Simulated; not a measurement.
# MgZr2O2: from a guess to a relaxed structure, part 2 of 4

The task: take a trial cell of MgZr2O2 to zero force and stress.

DFT PBE, scalar-relativistic, plane waves, PAW. The steps go on from the part before.

### 3 Rough relaxation on the coarse mesh

Contents of input.yaml:

```yaml
crystal:
  lattice:
    - [3.55955786, 0.0, 0.0]
    - [-1.77977893, 3.08266753, 0.0]
    - [0.0, 0.0, 7.10611004]
  atoms:
    - { symbol: Mg, position: [0.0, 0.0, 0.0] }
    - { symbol: Zr, position: [0.0, 0.0, 0.35754273] }
    - { symbol: Zr, position: [0.0, 0.0, 0.64245727] }
    - { symbol: O, position: [0.33333333, 0.66666667, 0.0] }
    - { symbol: O, position: [0.66666667, 0.33333333, 0.0] }
basis:
  ecutwfc: 420
kpoints:
  mp_grid: { grid: [6, 6, 4] }
hamiltonian:
  xc: pbe
scf:
  occupations: { method: gaussian, width: 0.1 }
  lower_state_search: "off"
output:
  forces: true
  stress: true
  eigenvalues: true
relax:
  adjacent_minimum: "off"
  f_tol: 0.04
  max_steps: 70
  cell: { stress_tol: 0.4 }
```

Started as:

```bash
$ dft run input.yaml --threads 1 --pin off --max-ram 2560MiB --backend cpu --events-out ev --progress --plain --runs-dir out
```

Log:

```text
Warning: RAYON_NUM_THREADS=1 ignored (pool sized by the plan → 1); use --threads N
Engine: dft, aarch64-unknown-linux-gnu
Pseudopotentials: kind: paw
Pseudopotential: Mg, paw, valence charge 10, recommended cutoff 420 eV (normal), Mg.paw
Pseudopotential: Zr, paw, valence charge 12, recommended cutoff 420 eV (normal), Zr.paw
Pseudopotential: O, paw, valence charge 6, recommended cutoff 420 eV (normal), O.paw
Functional definition: PBE
  parameter kappa = 0.804
  parameter beta = 0.06672455060314922
  exchange = pbe_x(kappa = kappa, mu = beta*pi^2/3)
  correlation = pbe_c(beta = beta)
Crystal: 5 atoms, lattice volume = 77.975 Å³
Basis set: ecut = 420 eV, 1505 PW (Γ), exchange–correlation on 48×48×96 points (8 copies of the dense FFT grid, shifted against one another)
Bands: 28, of which v1, the nominal top of the filled ones, is band 23 counted from 1 (22 counted from 0)
Symmetry: 24 space group operations
Space group: P6/mmm (ITA 191), of the structure as read, at distance tolerance 4.3e-5 Å
k-points: 21 of 144
Non-local potential: Mg, projectors of the file, l = 0: 3, l = 1: 2, l = 2: 1
Non-local potential: Zr, projectors of the file, l = 0: 3, l = 1: 2, l = 2: 2, l = 3: 2
Non-local potential: O, projectors of the file, l = 0: 2, l = 1: 2, l = 2: 1
PAW form: soft (Blöchl's): semilocal exchange-correlation on the pseudo side does not see the compensation charge
PAW one-centre angular grid: Mg, 110 points (default); XC on 64 Gauss nodes
PAW one-centre angular grid: Zr, 590 points (default); XC on 64 Gauss nodes
PAW one-centre angular grid: O, 110 points (default); XC on 64 Gauss nodes
Initial density: superposition of atomic densities (neutral atoms: chi_scale 0, normalization atom), corrected by the library's trained network
Initial wavefunctions: pseudopotential atomic-orbital guess
Functional: x = pbe(κ = 0.804, μ = 0.2195149727645171), c = pbe(β = 0.06672455060314922)
SCF iter   1: F=—  HF=-11417.216312 eV  |F-HF|=—  |Δ(HF+E_count)|=         —  Δρ=4.12e-2  dr2=1.70e0  ethr=1.77e-3  ⟨swp⟩=4.8  Hψ=2469  notcnv=0
preconditioner: auto → Kerker (q_TF=auto, 2.499 Å⁻¹)  [metal: Δε(μ)=0.012 eV  Ē_g=6.755 eV  σ=0.100 eV  W_gap=0.07  n_scr=22 (ndim 8)  ℏωp=19.5 eV  f_vac=0.000  D(μ)=8.44/eV (n_scr^D=124)]
SCF iter   2: F=—  HF=-11416.942045 eV  |F-HF|=—  |Δ(HF+E_count)|=   2.74e-1  Δρ=2.18e-2  dr2=4.54e-1  ethr=1.77e-3  ⟨swp⟩=2.0  Hψ=837  notcnv=0  defer=1
SCF iter   3: F=—  HF=-11416.872470 eV  |F-HF|=—  |Δ(HF+E_count)|=   6.96e-2  Δρ=5.26e-3  dr2=1.56e-2  ethr=9.87e-4  ⟨swp⟩=2.0  Hψ=755  notcnv=0  defer=1
SCF iter   4: F=—  HF=-11416.873203 eV  |F-HF|=—  |Δ(HF+E_count)|=   7.33e-4  Δρ=1.76e-3  dr2=5.36e-3  ethr=3.39e-5  ⟨swp⟩=2.4  Hψ=986  notcnv=0  defer=1
SCF iter   5: F=—  HF=-11416.873024 eV  |F-HF|=—  |Δ(HF+E_count)|=   1.80e-4  Δρ=3.95e-4  dr2=3.00e-4  ethr=1.17e-5  ⟨swp⟩=1.0  Hψ=588  notcnv=0  defer=1
SCF iter   6: F=—  HF=-11416.873054 eV  |F-HF|=—  |Δ(HF+E_count)|=   3.00e-5  Δρ=9.22e-5  dr2=8.27e-6  ethr=6.53e-7  ⟨swp⟩=2.0  Hψ=766  notcnv=0  defer=1
SCF iter   7: F=—  HF=-11416.873027 eV  |F-HF|=—  |Δ(HF+E_count)|=   2.65e-5  Δρ=3.67e-5  dr2=2.59e-6  ethr=1.80e-8  ⟨swp⟩=2.0  Hψ=1084  notcnv=0  defer=1
SCF iter   8: F=-11416.873027 eV  HF=-11416.873027 eV  |F-HF|=7.21e-8  |Δ(HF+E_count)|=   1.85e-7  Δρ=7.12e-6  dr2=8.94e-8  ethr=2.17e-10  ⟨swp⟩=3.3  Hψ=2274  notcnv=0
SCF 1 converged in 8 iterations: F = -11416.873027 eV  dr2 = 8.94e-8
relax step   1: F+E_penalty+E_count = -11416.87302674 eV  Δ(F+E_penalty+E_count) = +0.000e0 eV  max|allowed force component| = 5.855e0 eV/Å  Δτ_max = 0.0000 Å  P = +22.046 GPa  Ω = 77.975 Å³  (8 SCF iters, dr2 threshold 1.00e-7 eV, accepted)
Crystal: 5 atoms, lattice volume = 84.058 Å³
Basis set: ecut = 420 eV, 1621 PW (Γ), exchange–correlation on 48×48×96 points (8 copies of the dense FFT grid, shifted against one another)
Initial density: handed on by an earlier stage of this run
Initial wavefunctions: those handed on with the density
SCF iter   1: F=—  HF=-11420.890987 eV  |F-HF|=—  |Δ(HF+E_count)|=         —  Δρ=1.00e-1  dr2=3.02e1  ethr=3.10e-3  ⟨swp⟩=5.4  Hψ=2174  notcnv=0
preconditioner: auto → Kerker (q_TF=auto, 2.467 Å⁻¹)  [metal: Δε(μ)=0.070 eV  Ē_g=4.718 eV  σ=0.100 eV  W_gap=0.38  n_scr=22 (ndim 8)  ℏωp=17.4 eV  f_vac=0.000  D(μ)=4.91/eV (n_scr^D=48)]
SCF iter   2: F=—  HF=-11420.076008 eV  |F-HF|=—  |Δ(HF+E_count)|=   8.15e-1  Δρ=1.21e-1  dr2=1.67e1  ethr=3.10e-3  ⟨swp⟩=3.1  Hψ=1151  notcnv=0  defer=4
SCF iter   3: F=—  HF=-11418.758504 eV  |F-HF|=—  |Δ(HF+E_count)|=    1.32e0  Δρ=2.88e-2  dr2=2.11e0  ethr=3.10e-3  ⟨swp⟩=2.1  Hψ=1091  notcnv=0  defer=1
SCF iter   4: F=—  HF=-11418.426793 eV  |F-HF|=—  |Δ(HF+E_count)|=   3.32e-1  Δρ=2.44e-2  dr2=8.35e-1  ethr=3.10e-3  ⟨swp⟩=2.1  Hψ=895  notcnv=0  defer=4
SCF iter   5: F=—  HF=-11418.368592 eV  |F-HF|=—  |Δ(HF+E_count)|=   5.82e-2  Δρ=5.88e-3  dr2=9.53e-2  ethr=1.82e-3  ⟨swp⟩=1.6  Hψ=649  notcnv=0  defer=4
SCF iter   6: F=—  HF=-11418.369856 eV  |F-HF|=—  |Δ(HF+E_count)|=   1.26e-3  Δρ=1.21e-2  dr2=3.14e-1  ethr=2.07e-4  ⟨swp⟩=2.0  Hψ=748  notcnv=0  defer=2  recentre
SCF iter   7: F=—  HF=-11418.360028 eV  |F-HF|=—  |Δ(HF+E_count)|=   9.83e-3  Δρ=6.45e-4  dr2=2.29e-3  ethr=2.07e-4  ⟨swp⟩=1.1  Hψ=685  notcnv=0  defer=1
SCF iter   8: F=—  HF=-11418.359714 eV  |F-HF|=—  |Δ(HF+E_count)|=   3.13e-4  Δρ=1.80e-4  dr2=1.20e-4  ethr=4.97e-6  ⟨swp⟩=2.0  Hψ=889  notcnv=0  defer=1
SCF iter   9: F=—  HF=-11418.359857 eV  |F-HF|=—  |Δ(HF+E_count)|=   1.43e-4  Δρ=1.48e-4  dr2=5.32e-5  ethr=2.60e-7  ⟨swp⟩=1.9  Hψ=742  notcnv=0  defer=1
SCF iter  10: F=—  HF=-11418.359856 eV  |F-HF|=—  |Δ(HF+E_count)|=   1.63e-6  Δρ=3.79e-5  dr2=3.05e-6  ethr=1.16e-7  ⟨swp⟩=1.0  Hψ=587  notcnv=0  defer=1
SCF iter  11: F=-11418.359856 eV  HF=-11418.359856 eV  |F-HF|=3.76e-8  |Δ(HF+E_count)|=   1.47e-7  Δρ=4.76e-6  dr2=4.60e-8  ethr=1.09e-9  ⟨swp⟩=3.5  Hψ=2161  notcnv=0
SCF 2 converged in 11 iterations: F = -11418.359856 eV  dr2 = 4.60e-8
relax step   2: F+E_penalty+E_count = -11418.35985554 eV  Δ(F+E_penalty+E_count) = -1.487e0 eV  max|allowed force component| = 2.646e0 eV/Å  Δτ_max = 0.0905 Å  P = +10.199 GPa  Ω = 84.058 Å³  energy of the carried Pulay correction = -1.171e-2 eV  (11 SCF iters, dr2 threshold 5.00e-7 eV, accepted)
Crystal: 5 atoms, lattice volume = 88.358 Å³
Basis set: ecut = 420 eV, 1719 PW (Γ), exchange–correlation on 48×48×96 points (8 copies of the dense FFT grid, shifted against one another)
SCF iter   1: F=—  HF=-11419.729508 eV  |F-HF|=—  |Δ(HF+E_count)|=         —  Δρ=6.05e-2  dr2=1.07e1  ethr=3.10e-3  ⟨swp⟩=5.6  Hψ=2163  notcnv=0
preconditioner: auto → Kerker (q_TF=auto, 2.447 Å⁻¹)  [metal: Δε(μ)=0.015 eV  Ē_g=4.591 eV  σ=0.100 eV  W_gap=0.09  n_scr=24 (ndim 8)  ℏωp=17.2 eV  f_vac=0.000  D(μ)=10.06/eV (n_scr^D=148)]
SCF iter   2: F=—  HF=-11419.407675 eV  |F-HF|=—  |Δ(HF+E_count)|=   3.22e-1  Δρ=3.50e-2  dr2=4.05e0  ethr=3.10e-3  ⟨swp⟩=1.2  Hψ=760  notcnv=0
SCF iter   3: F=—  HF=-11419.154938 eV  |F-HF|=—  |Δ(HF+E_count)|=   2.53e-1  Δρ=1.66e-2  dr2=9.75e-1  ethr=3.10e-3  ⟨swp⟩=2.0  Hψ=727  notcnv=0
SCF iter   4: F=—  HF=-11419.084755 eV  |F-HF|=—  |Δ(HF+E_count)|=   7.02e-2  Δρ=5.43e-3  dr2=3.87e-2  ethr=2.12e-3  ⟨swp⟩=1.5  Hψ=771  notcnv=0  defer=3
SCF iter   5: F=—  HF=-11419.086134 eV  |F-HF|=—  |Δ(HF+E_count)|=   1.38e-3  Δρ=5.79e-3  dr2=8.90e-2  ethr=8.40e-5  ⟨swp⟩=1.5  Hψ=614  notcnv=0  defer=3
SCF iter   6: F=—  HF=-11419.083140 eV  |F-HF|=—  |Δ(HF+E_count)|=   2.99e-3  Δρ=7.23e-4  dr2=1.55e-3  ethr=8.40e-5  ⟨swp⟩=1.0  Hψ=584  notcnv=0  defer=3
SCF iter   7: F=—  HF=-11419.083080 eV  |F-HF|=—  |Δ(HF+E_count)|=   5.99e-5  Δρ=7.77e-4  dr2=1.61e-3  ethr=3.38e-6  ⟨swp⟩=2.0  Hψ=859  notcnv=0  defer=3
SCF iter   8: F=—  HF=-11419.083028 eV  |F-HF|=—  |Δ(HF+E_count)|=   5.21e-5  Δρ=5.44e-5  dr2=4.16e-6  ethr=3.38e-6  ⟨swp⟩=1.0  Hψ=584  notcnv=0  defer=3
SCF iter   9: F=—  HF=-11419.083479 eV  |F-HF|=—  |Δ(HF+E_count)|=   4.51e-4  Δρ=1.04e-4  dr2=3.53e-5  ethr=9.05e-9  ⟨swp⟩=2.0  Hψ=1069  notcnv=0  defer=3
SCF iter  10: F=—  HF=-11419.083478 eV  |F-HF|=—  |Δ(HF+E_count)|=   8.33e-7  Δρ=5.94e-5  dr2=8.42e-6  ethr=9.05e-9  ⟨swp⟩=2.0  Hψ=673  notcnv=0  defer=3
SCF iter  11: F=-11419.083478 eV  HF=-11419.083478 eV  |F-HF|=4.54e-7  |Δ(HF+E_count)|=   2.48e-7  Δρ=1.46e-5  dr2=4.75e-7  ethr=1.09e-9  ⟨swp⟩=3.1  Hψ=1840  notcnv=0
SCF 3 converged in 11 iterations: F = -11419.083478 eV  dr2 = 4.75e-7
relax step   3: F+E_penalty+E_count = -11419.08347778 eV  Δ(F+E_penalty+E_count) = -7.236e-1 eV  max|allowed force component| = 7.188e-1 eV/Å  Δτ_max = 0.0657 Å  P = +3.550 GPa  Ω = 88.358 Å³  energy of the carried Pulay correction = -1.947e-2 eV  (11 SCF iters, dr2 threshold 5.00e-7 eV, accepted)
[... from here on, the SCF cycles and remarks between the steps are left out ...]
relax step   4: F+E_penalty+E_count = -11419.34912897 eV  Δ(F+E_penalty+E_count) = -2.657e-1 eV  max|allowed force component| = 1.308e-1 eV/Å  Δτ_max = 0.0119 Å  P = +0.358 GPa  Ω = 91.327 Å³  energy of the carried Pulay correction = -2.460e-2 eV  (8 SCF iters, dr2 threshold 5.00e-7 eV, accepted)
relax step   5: F+E_penalty+E_count = -11419.43633017 eV  Δ(F+E_penalty+E_count) = -8.720e-2 eV  max|allowed force component| = 2.523e-2 eV/Å  Δτ_max = 0.0304 Å  P = -1.136 GPa  Ω = 93.641 Å³  energy of the carried Pulay correction = -2.847e-2 eV  (7 SCF iters, dr2 threshold 5.00e-7 eV, accepted)
relax step   6: F+E_penalty+E_count = -11419.44345275 eV  Δ(F+E_penalty+E_count) = -7.123e-3 eV  max|allowed force component| = 7.112e-2 eV/Å  Δτ_max = 0.0005 Å  P = -0.414 GPa  Ω = 92.979 Å³  energy of the carried Pulay correction = -2.738e-2 eV  (8 SCF iters, dr2 threshold 5.00e-7 eV, accepted)
relax step   7: F+E_penalty+E_count = -11419.44420986 eV  Δ(F+E_penalty+E_count) = -7.571e-4 eV  max|allowed force component| = 1.126e-1 eV/Å  Δτ_max = 0.0076 Å  P = +0.215 GPa  Ω = 92.520 Å³  energy of the carried Pulay correction = -2.661e-2 eV  (7 SCF iters, dr2 threshold 4.84e-7 eV, rejected (line search))
relax step   8: F+E_penalty+E_count = -11419.44442098 eV  Δ(F+E_penalty+E_count) = -9.682e-4 eV  max|allowed force component| = 1.488e-2 eV/Å  Δτ_max = 0.0025 Å  P = -0.157 GPa  Ω = 92.779 Å³  energy of the carried Pulay correction = -2.704e-2 eV  (7 SCF iters, accepted)
relax step   9: F+E_penalty+E_count = -11419.63944578 eV  Δ(F+E_penalty+E_count) = -1.950e-1 eV  max|allowed force component| = 1.574e-2 eV/Å  Δτ_max = 0.0000 Å  P = +2.046 GPa  Ω = 92.779 Å³  stress off target by 5.09e0 GPa  SCF on the basis re-selected at this cell (its energy is not comparable with the rows above)  (6 SCF iters)
relax step  10: F+E_penalty+E_count = -11419.68652371 eV  Δ(F+E_penalty+E_count) = -4.708e-2 eV  max|allowed force component| = 4.216e-2 eV/Å  Δτ_max = 0.0138 Å  P = +1.231 GPa  Ω = 94.544 Å³  energy of the carried Pulay correction = -3.220e-3 eV  (6 SCF iters, dr2 threshold 5.00e-7 eV, accepted)
relax step  11: F+E_penalty+E_count = -11419.72680879 eV  Δ(F+E_penalty+E_count) = -4.029e-2 eV  max|allowed force component| = 3.309e-2 eV/Å  Δτ_max = 0.0254 Å  P = +0.525 GPa  Ω = 96.951 Å³  energy of the carried Pulay correction = -8.467e-3 eV  (8 SCF iters, dr2 threshold 5.00e-7 eV, accepted)
relax step  12: F+E_penalty+E_count = -11419.73144475 eV  Δ(F+E_penalty+E_count) = -4.636e-3 eV  max|allowed force component| = 5.594e-2 eV/Å  Δτ_max = 0.0238 Å  P = +0.100 GPa  Ω = 99.105 Å³  energy of the carried Pulay correction = -1.400e-2 eV  (9 SCF iters, dr2 threshold 5.00e-7 eV, accepted)
relax step  13: F+E_penalty+E_count = -11419.73271648 eV  Δ(F+E_penalty+E_count) = -1.272e-3 eV  max|allowed force component| = 6.594e-3 eV/Å  Δτ_max = 0.0061 Å  P = -0.017 GPa  Ω = 98.895 Å³  energy of the carried Pulay correction = -1.338e-2 eV  (6 SCF iters, dr2 threshold 1.96e-7 eV, accepted)
relax step  14: F+E_penalty+E_count = -11419.75666784 eV  Δ(F+E_penalty+E_count) = -2.395e-2 eV  max|allowed force component| = 7.591e-3 eV/Å  Δτ_max = 0.0000 Å  P = +0.158 GPa  Ω = 98.895 Å³  stress off target by 5.70e-1 GPa  SCF on the basis re-selected at this cell (its energy is not comparable with the rows above)  (7 SCF iters)
relax step  15: F+E_penalty+E_count = -11419.75714618 eV  Δ(F+E_penalty+E_count) = -4.783e-4 eV  max|allowed force component| = 6.641e-4 eV/Å  Δτ_max = 0.0059 Å  P = +0.038 GPa  Ω = 99.555 Å³  energy of the carried Pulay correction = -1.161e-3 eV  (6 SCF iters, dr2 threshold 5.00e-7 eV, accepted)
iter 1 solved again at ethr=3.32e-8 eV; its pass at ethr=3.10e-3 eV (dr2=1.53e-5 eV) is discarded
SCF iter   1: F=—  HF=-11419.758364 eV  |F-HF|=—  |Δ(HF+E_count)|=         —  Δρ=6.19e-5  dr2=5.12e-7  ethr=3.32e-8  ⟨swp⟩=3.3  Hψ=4098  notcnv=0
preconditioner: auto → Resta (q_TF=auto, 2.399 Å⁻¹)  ε∞=17.7  [insulator: Δε(μ)=0.117 eV  Ē_g=3.975 eV  σ=0.100 eV  W_gap=0.53  n_scr=24 (ndim 8)  ℏωp=16.2 eV  f_vac=0.000  D(μ)=3.35/eV (n_scr^D=36)  ε∞_Penn≈17.7]
SCF iter   2: F=—  HF=-11419.758331 eV  |F-HF|=—  |Δ(HF+E_count)|=   3.26e-5  Δρ=3.07e-5  dr2=1.21e-7  ethr=1.11e-9  ⟨swp⟩=2.0  Hψ=1069  notcnv=0
SCF iter   3: F=—  HF=-11419.758335 eV  |F-HF|=—  |Δ(HF+E_count)|=   3.61e-6  Δρ=8.00e-6  dr2=1.79e-8  ethr=2.64e-10  ⟨swp⟩=2.0  Hψ=1022  notcnv=0
SCF iter   4: F=—  HF=-11419.758335 eV  |F-HF|=—  |Δ(HF+E_count)|=   2.14e-7  Δρ=1.28e-6  dr2=4.29e-9  ethr=3.89e-11  ⟨swp⟩=2.5  Hψ=949  notcnv=0
iter 5 did not close the SCF: its close was put off for the readings that it lacked (scf_convergence_deferred on its scf_iter line)
SCF iter   5: F=-11419.758335 eV  HF=-11419.758335 eV  |F-HF|=1.46e-10  |Δ(HF+E_count)|=  7.24e-10  Δρ=5.51e-7  dr2=7.58e-10  ethr=9.32e-12  ⟨swp⟩=1.7  Hψ=804  notcnv=0
SCF iter   6: F=-11419.758335 eV  HF=-11419.758335 eV  |F-HF|=3.64e-12  |Δ(HF+E_count)|=  1.42e-10  Δρ=6.16e-8  dr2=8.44e-12  ethr=1.65e-12  ⟨swp⟩=2.9  Hψ=1835  notcnv=0
SCF 16 converged in 6 iterations: F = -11419.758335 eV  dr2 = 8.44e-12
relax step  16: F+E_penalty+E_count = -11419.75833517 eV  Δ(F+E_penalty+E_count) = -1.189e-3 eV  max|allowed force component| = 4.375e-4 eV/Å  Δτ_max = 0.0000 Å  P = +0.044 GPa  Ω = 99.555 Å³  stress off target by 1.43e-1 GPa  SCF on the basis re-selected at this cell (its energy is not comparable with the rows above)  (6 SCF iters)
basis re-selected at this cell: Δ(F+E_penalty+E_count) = -1.189e-3 eV, ΔP = +0.006 GPa vs the last step (what re-selecting the basis moved, of the pressure what is left beyond the Pulay correction that the steps carried, after the strain that the cell walked since its last selection, with what the two solves' SCF thresholds leave and, on support functions, any second-order correction that the steps lacked; it is no measure of the basis error at this ecutwfc). This SCF's stress stands 1.43e-1 GPa from its target on what of the cell is left free (relax.cell.stress_tol is 4.00e-1 GPa) and its largest allowed force component is 4.37e-4 eV/Å (relax.f_tol is 4.00e-2 eV/Å): within both
SCF converged after 6 iterations
Free energy (F): -11419.758335 eV
Harris-Foulkes:  -11419.758335 eV  (|F-HF|=3.64e-12)
Internal energy: -11419.741608 eV  (E = F + TS)
E sigma→0 (E₀):  -11419.749972 eV
Entropy (-TS):   -0.016727 eV (-3.345 meV/atom)
Fermi energy:    8.050037 eV
--- Per-component energies (eV) ---
  E_band       = -655.327202
  E_kinetic    = 1081.378003
  E_local      = -4656.239469  (includes V_loc(G=0)·N_el)
  E_nonlocal   = 356.226002
  E_hartree    = 1710.363689
  E_xc         = -494.470521
  E_vxc        = -600.269963  (∫ρ·V_xc dr)
  E_paw        = -6514.582127  (= ΣΔE_a)
  E_vpaw       = -257.153803  (= ΣTr[D̂ρ^β])
  E_aug_tail   = 0.004782  (compensation charges beyond the density's cutoff)
  E_ewald      = -2902.421966
  E_smearing   = -0.016727  (= −TS)
  E_closure    = 0.000000  (closes the sum)
  Σ components = -11419.758335   (vs F -11419.758335, Δ=0.00e0)
--- Forces (eV/Å), atoms counted from 1 ---
  atom   1  Mg    -0.00000000    -0.00000000     0.00000000
  atom   2  Zr     0.00000000     0.00000000     0.00043750
  atom   3  Zr    -0.00000000    -0.00000000    -0.00043750
  atom   4  O      0.00000000     0.00000000    -0.00000000
  atom   5  O      0.00000000    -0.00000000     0.00000000
  max |Σ_I F_I| component: 3.76e-17 eV/Å
--- Stress (GPa, compression-positive) ---
       -0.005279       0.000000      -0.000000
        0.000000      -0.005279      -0.000000
       -0.000000      -0.000000       0.142755
  P = ⅓ Tr σ = 0.0441 GPa (0.441 kbar)
--- Band table (eV; the first three rows and the last of 21) ---
  k-point 0: bands = ["-65.9745", "-41.1659", "-41.0726", "-32.8631", "-32.6698", "-32.6698", "-19.4446", "-19.0346", "-19.0346", "-18.9569", "-18.9569", "-18.7320", "-11.6760", "-6.8184", "3.0419", "3.1316", "3.1316", "4.0605", "6.0288", "7.2261", "7.2261", "7.3403", "7.6976", "8.9114", "8.9114", "9.0564", "9.4040", "9.4040"]
  k-point 1: bands = ["-65.9745", "-41.1659", "-41.0726", "-32.8631", "-32.6698", "-32.6698", "-19.4444", "-19.0346", "-19.0346", "-18.9569", "-18.9569", "-18.7322", "-11.6759", "-6.8184", "2.9405", "3.1317", "3.1317", "4.3119", "5.7922", "7.2274", "7.2274", "7.4822", "7.6982", "8.8554", "8.9092", "8.9092", "9.4066", "9.4066"]
  k-point 2: bands = ["-65.9745", "-41.1659", "-41.0726", "-32.8631", "-32.6698", "-32.6698", "-19.4442", "-19.0346", "-19.0346", "-18.9569", "-18.9569", "-18.7325", "-11.6757", "-6.8184", "2.8613", "3.1316", "3.1316", "4.6153", "5.4971", "7.2289", "7.2289", "7.6286", "7.6979", "8.6619", "8.9071", "8.9071", "9.4092", "9.4092"]
  k-point 20: bands = ["-65.9737", "-41.1356", "-41.0436", "-32.8617", "-32.6838", "-32.6838", "-19.3950", "-19.2323", "-19.2323", "-19.1430", "-19.1430", "-18.6977", "-9.5732", "-9.5732", "1.3061", "5.3837", "5.3837", "5.8130", "5.8130", "7.2670", "7.2670", "7.7804", "8.4566", "8.4566", "8.5085", "8.5085", "9.5430", "10.4023"]
--- Relaxed structure (13 steps of the walk, 12 accepted, 3 SCFs on fresh bases) ---
  F+E_penalty+E_count = -11419.75833517 eV   max|allowed force component| = 4.375e-4 eV/Å   (the final SCF, on the basis selected at the relaxed cell)
  cell:  # Å, volume = 99.5555 Å³
    - [3.5303356659069225, -3.287060534728958e-33, -1.9086243172017334e-17]
    - [-1.7651678329534612, 3.0573603705616477, 9.543121586008669e-18]
    - [-3.8102750293982375e-17, 3.630600964063173e-33, 9.22364203892136]
  atoms:
    - { symbol: Mg, position: [-5.5382789482520845e-34, -2.204885117390087e-34, -4.149991897902797e-19] }
    - { symbol: Zr, position: [3.7386910239445067e-19, 1.2312994811399196e-34, 0.34742169972388215] }
    - { symbol: Zr, position: [-3.7386910239444643e-19, 2.7932015713808307e-34, 0.6525783002761177] }
    - { symbol: O, position: [0.3333333333333333, 0.6666666666666666, -4.1499918979027975e-19] }
    - { symbol: O, position: [0.6666666666666665, 0.3333333333333333, -4.149991897902797e-19] }
```

Run time: 54 s. Hardware: 1 thread of Arm Neoverse V1, shared host; peak memory 0.39 GiB.

The steps of the relaxation:

```
step  E - E(step 1) (eV/cell)  largest force component (eV/Å)  pressure (GPa)  volume (Å³)
   1                   0.0000                          5.8550           22.05        77.97
   2                  -1.4868                          2.6461           10.20        84.06
   3                  -2.2105                          0.7188            3.55        88.36
   4                  -2.4761                          0.1308            0.36        91.33
   5                  -2.5633                          0.0252           -1.14        93.64
   6                  -2.5704                          0.0711           -0.41        92.98
   7                  -2.5712                          0.1126            0.21        92.52
   8                  -2.5714                          0.0149           -0.16        92.78
   9                  -2.7664                          0.0157            2.05        92.78
  10                  -2.8135                          0.0422            1.23        94.54
  11                  -2.8538                          0.0331            0.53        96.95
  12                  -2.8584                          0.0559            0.10        99.10
  13                  -2.8597                          0.0066           -0.02        98.89
  14                  -2.8836                          0.0076            0.16        98.89
  15                  -2.8841                          0.0007            0.04        99.56
  16                  -2.8853                          0.0004            0.04        99.56
```

Step 1 is the start. Steps 9, 14, 16 each repeat the geometry before them on a plane-wave basis chosen anew, so the energy can jump there without any move. Step 7 was tried and not accepted.

|  | before | after | change |
| --- | --- | --- | --- |
| a (Å) | 3.560 | 3.530 | -0.8 % |
| b (Å) | 3.560 | 3.530 | -0.8 % |
| c (Å) | 7.106 | 9.224 | +29.8 % |
| volume (Å³/atom) | 15.59 | 19.91 | +27.7 % |
| shortest distance (Å) | 2.025 | 2.038 | +0.7 % |
| space group (0.01 Å) | P6/mmm | P6/mmm | same |

Forces and stress were held to the start's 24 operations: a distortion of lower symmetry was not tested.

(Part 2 of 4 ends here.)
